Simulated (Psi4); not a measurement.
# CH7GaSi (SMILES [CH3][GaH][SiH3]) at B3LYP/6-31G(d) (spherical functions)

Aim: the energy change on altering one bond length of CH7GaSi at B3LYP/6-31G* (spherical functions), from 2 runs. 

The results are computed with Psi4 1.11.

### Step 1. The structure to begin with

CH7GaSi: 10 atoms, total charge 0, spin state singlet. As SMILES, `[CH3][GaH][SiH3]`. The coordinates come from a PBE0-D4/def2-TZVP relaxation.

Bond lengths: C1–Ga2 1.971 Å, Ga2–Si3 2.419 Å, C1–H4 1.090 Å, C1–H5 1.094 Å, C1–H6 1.093 Å, Ga2–H7 1.578 Å, Si3–H8 1.492 Å, Si3–H9 1.489 Å, Si3–H10 1.492 Å. Some angles: C1–Ga2–Si3 120.8°, C1–Ga2–H7 118.1°, Si3–Ga2–H7 121.0°, Ga2–C1–H4 113.1°, Ga2–C1–H5 109.2°, Ga2–C1–H6 110.1°, Ga2–Si3–H8 110.2°, Ga2–Si3–H9 114.2°, Ga2–Si3–H10 110.2°, H4–C1–H5 108.5°.

### Step 2. Energy and gradient at B3LYP/6-31G(d) (spherical functions)

The input, ch7gasi.py:

```python
import psi4

psi4.set_memory(2200000000)
psi4.set_num_threads(1)
psi4.core.set_output_file('psi4.out', False)

mol = psi4.geometry("""
C     -1.123300     1.394100    -0.619200
Ga     0.561500     0.659300     0.093300
Si     0.786700    -1.705300     0.550700
H     -1.924300     0.656600    -0.670400
H     -0.947000     1.785400    -1.626000
H     -1.454200     2.236500    -0.005700
H      1.759600     1.654600     0.346000
H      0.531000    -2.496200    -0.688800
H      2.125000    -2.100900     1.069700
H     -0.231700    -2.135100     1.553300
symmetry c1
""")

psi4.set_options({
    'puream': True,
    'e_convergence': 1e-09,
    'd_convergence': 1e-08,
    'scf_type': 'pk',
    'dft_radial_points': 99,
    'dft_spherical_points': 590,
})

e, wfn = psi4.gradient('b3lyp/6-31G*', molecule=mol, return_wfn=True)
psi4.oeprop(wfn, 'MULLIKEN_CHARGES', 'DIPOLE', 'LOWDIN_CHARGES', title='B3LYP')
print('gradient / Eh bohr^-1')
print(e.np.round(6))
print(f'energy = {wfn.energy():.10f} Eh')
```

The run is started by

```
$ python ch7gasi.py
```

psi4.out (excerpt; [...] marks lines left out):

```text
[...]
  Running in c1 symmetry.
[...]
  Nuclear repulsion =  238.583028564977326
[...]
  Multiplicity = 1
[...]
  Nalpha       = 29
  Nbeta        = 29
[...]
    Number of basis functions: 78
[...]
   @RKS iter   1: -2254.36401953101949   -1.79073e+00   3.83995e-02 ADIIS/DIIS
[...]
   @RKS iter  12: -2256.42173710959105   -1.09139e-11   8.28043e-09 DIIS
[...]
    Orbital Energies [Eh]
    ---------------------
    Doubly Occupied:
       1A   -372.552617     2A    -66.099068     3A    -45.947134
       4A    -40.704301     5A    -40.700583     6A    -40.700017
       7A    -10.161421     8A     -5.514691     9A     -5.264406
      10A     -3.803378    11A     -3.792813    12A     -3.791373
      13A     -3.622119    14A     -3.621936    15A     -3.621568
      16A     -0.835489    17A     -0.830768    18A     -0.829872
      19A     -0.826794    20A     -0.824133    21A     -0.680288
      22A     -0.532204    23A     -0.421371    24A     -0.398794
      25A     -0.397120    26A     -0.344120    27A     -0.343990
      28A     -0.285871    29A     -0.257759
[...]
  @RKS Final Energy: -2256.42173710959105
   => Energetics <=
    Nuclear Repulsion Energy =            238.5830285649773259
    One-Electron Energy =               -3615.4562602078467535
    Two-Electron Energy =                1204.2133818743880056
    DFT Exchange-Correlation Energy =     -83.7618873411092295
    Empirical Dispersion Energy =           0.0000000000000000
    VV10 Nonlocal Energy =                  0.0000000000000000
    Total Energy =                      -2256.4217371095910494
[...]
  -Total Gradient:
     Atom            X                  Y                   Z
    ------   -----------------  -----------------  -----------------
       1        0.002170650845    -0.001595231496     0.001024233418
       2       -0.000728595228     0.000919918545    -0.000464856895
       3       -0.000707378297     0.001869755526    -0.000511354583
       4        0.001565227252     0.001406277413     0.000071553609
       5       -0.000428839989    -0.000668766735     0.002071593874
       6        0.000645510750    -0.001563414461    -0.001365034794
       7       -0.002374478953    -0.002052878214    -0.000479422276
       8        0.000048059447     0.000595055414     0.000230618080
       9       -0.000439588044     0.000578470909    -0.000244057697
      10        0.000251812172     0.000504058003    -0.000331402786
[...]
 Multipole Moments:
 ------------------------------------------------------------------------------------
     Multipole            Electronic (a.u.)      Nuclear  (a.u.)        Total (a.u.)
 ------------------------------------------------------------------------------------
 L = 1.  Multiply by 2.5417464519 to convert [e a0] to [Debye]
 Dipole X            :          3.5485904           -3.8062860           -0.2576956
 Dipole Y            :          4.9762725           -4.7304904            0.2457821
 Dipole Z            :          0.4920456           -0.6240616           -0.1320160
 Magnitude           :                                                    0.3797948
[...]
  Mulliken Charges: (a.u.)
   Center  Symbol    Alpha    Beta     Spin     Total
       1     C     3.27900  3.27900  0.00000 -0.55799
       2    GA    15.51134 15.51134  0.00000 -0.02268
       3    SI     6.88649  6.88649  0.00000  0.22702
       4     H     0.41560  0.41560  0.00000  0.16880
       5     H     0.41463  0.41463  0.00000  0.17075
       6     H     0.41379  0.41379  0.00000  0.17241
       7     H     0.48355  0.48355  0.00000  0.03290
       8     H     0.53193  0.53193  0.00000 -0.06387
       9     H     0.53182  0.53182  0.00000 -0.06364
      10     H     0.53185  0.53185  0.00000 -0.06370
[...]
```

The script printed:

```text
gradient / Eh bohr^-1
[[ 2.171e-03 -1.595e-03  1.024e-03]
 [-7.290e-04  9.200e-04 -4.650e-04]
 [-7.070e-04  1.870e-03 -5.110e-04]
 [ 1.565e-03  1.406e-03  7.200e-05]
 [-4.290e-04 -6.690e-04  2.072e-03]
 [ 6.460e-04 -1.563e-03 -1.365e-03]
 [-2.374e-03 -2.053e-03 -4.790e-04]
 [ 4.800e-05  5.950e-04  2.310e-04]
 [-4.400e-04  5.780e-04 -2.440e-04]
 [ 2.520e-04  5.040e-04 -3.310e-04]]
energy = -2256.4217371096 Eh
```

Run time: 46 s. Hardware: 1 thread of AMD EPYC 7R43 (Zen 3), shared host; peak memory 1.2 GiB.

### Step 3. The distorted shape, same level

The input, ch7gasi.json:

```json
{
 "schema_name": "qcschema_input",
 "schema_version": 1,
 "molecule": {
  "schema_name": "qcschema_molecule",
  "schema_version": 2,
  "symbols": ["C", "Ga", "Si", "H", "H", "H", "H", "H", "H", "H"],
  "geometry": [-1.9351438, 2.15691639, -1.51790739, 1.24866677, 0.76834563, -0.17147753, 1.6742331, -3.70010076, 0.6928832, -3.44881443, 0.76324337, -1.61466137, -1.60198509, 2.89636622, -3.42048365, -2.74803973, 4.22637248, -0.01077144, 3.51274764, 2.64919005, 0.30605626, 1.19103013, -5.19468515, -1.64943233, 4.20325357, -4.44767641, 1.67365106, -0.25026399, -4.51230505, 2.58752261],
  "molecular_charge": 0,
  "molecular_multiplicity": 1,
  "fix_symmetry": "c1",
  "fix_com": true,
  "fix_orientation": true
 },
 "driver": "gradient",
 "model": {
  "method": "b3lyp",
  "basis": "6-31G*"
 },
 "keywords": {
  "reference": "rks",
  "puream": true,
  "e_convergence": 1e-09,
  "d_convergence": 1e-08,
  "scf_type": "pk",
  "dft_radial_points": 99,
  "dft_spherical_points": 590,
  "scf_properties": ["QUADRUPOLE", "MULLIKEN_CHARGES", "WIBERG_LOWDIN_INDICES"]
 }
}
```

The run is started by

```
$ psi4 --qcschema ch7gasi.json -n 1 --memory 2200MB
```

stdout (excerpt; [...] marks lines left out):

```text
[...]
  Running in c1 symmetry.
[...]
  Nuclear repulsion =  237.186873116864888
[...]
  Multiplicity = 1
[...]
  Nalpha       = 29
  Nbeta        = 29
[...]
    Number of basis functions: 78
[...]
   @RKS iter   1: -2254.29469176880775   -1.83008e+00   3.84563e-02 ADIIS/DIIS
[...]
   @RKS iter  12: -2256.38585116659715   -9.09495e-12   8.23234e-09 DIIS
[...]
  @RKS Final Energy: -2256.38585116659715
   => Energetics <=
    Nuclear Repulsion Energy =            237.1868731168648878
    One-Electron Energy =               -3612.6092627137713862
    Two-Electron Energy =                1202.7253039797085421
    DFT Exchange-Correlation Energy =     -83.6887655493988802
    Empirical Dispersion Energy =           0.0000000000000000
    VV10 Nonlocal Energy =                  0.0000000000000000
    Total Energy =                      -2256.3858511665971491
[...]
  Mulliken Charges: (a.u.)
   Center  Symbol    Alpha    Beta     Spin     Total
       1     C     3.24556  3.24556  0.00000 -0.49113
       2    GA    15.51348 15.51348  0.00000 -0.02695
       3    SI     6.88565  6.88565  0.00000  0.22871
       4     H     0.41311  0.41311  0.00000  0.17377
       5     H     0.41223  0.41223  0.00000  0.17553
       6     H     0.45288  0.45288  0.00000  0.09423
       7     H     0.48284  0.48284  0.00000  0.03431
       8     H     0.53187  0.53187  0.00000 -0.06374
       9     H     0.53122  0.53122  0.00000 -0.06245
      10     H     0.53115  0.53115  0.00000 -0.06229
[...]
  -Total Gradient:
     Atom            X                  Y                   Z
    ------   -----------------  -----------------  -----------------
       1        0.021595639844    -0.057622001676    -0.041479492549
       2       -0.000072786088    -0.002057781682    -0.002724257556
       3       -0.000095169654     0.002275197498    -0.000494230172
       4        0.004251730975    -0.003081380817    -0.003322101074
       5        0.001955973977    -0.005854056333    -0.001042710773
       6       -0.025188456100     0.066806050798     0.049352238981
       7       -0.002203526985    -0.001797295415    -0.000075438243
       8        0.000007478147     0.000568205256     0.000216591870
       9       -0.000449470748     0.000272436090    -0.000153592755
      10        0.000200525625     0.000482895541    -0.000273745555
[...]
```

It took 46 s on 1 thread of AMD EPYC 7R43 (Zen 3), shared host; peak memory 1.2 GiB.

### Step 4. What came out

Level: B3LYP/6-31G* (spherical functions).

| quantity | value |
| --- | --- |
| first shape: total energy | -2256.42174 Eh |
| first shape: dipole moment | 0.97 D |
| first shape: HOMO energy | -7.01 eV |
| first shape: LUMO energy | -1.89 eV |
| first shape: HOMO–LUMO gap | 5.12 eV |
| first shape: largest force on an atom | 0.163 eV/Å |
| distorted shape: total energy | -2256.38585 Eh |
| distorted shape: dipole moment | 0.80 D |
| distorted shape: HOMO energy | -7.04 eV |
| distorted shape: LUMO energy | -1.93 eV |
| distorted shape: HOMO–LUMO gap | 5.11 eV |
| distorted shape: largest force on an atom | 4.463 eV/Å |
| energy change with the C1–H6 bond stretched from 1.093 to 1.421 Å | 0.977 eV |

With the C1–H6 bond stretched from 1.093 to 1.421 Å the energy rises by 0.98 eV (94.2 kJ/mol). The first shape isn't relaxed at this level, so the change isn't measured from a minimum. Mulliken charges (first shape) run from -0.56 on C1 to +0.23 on Si3.
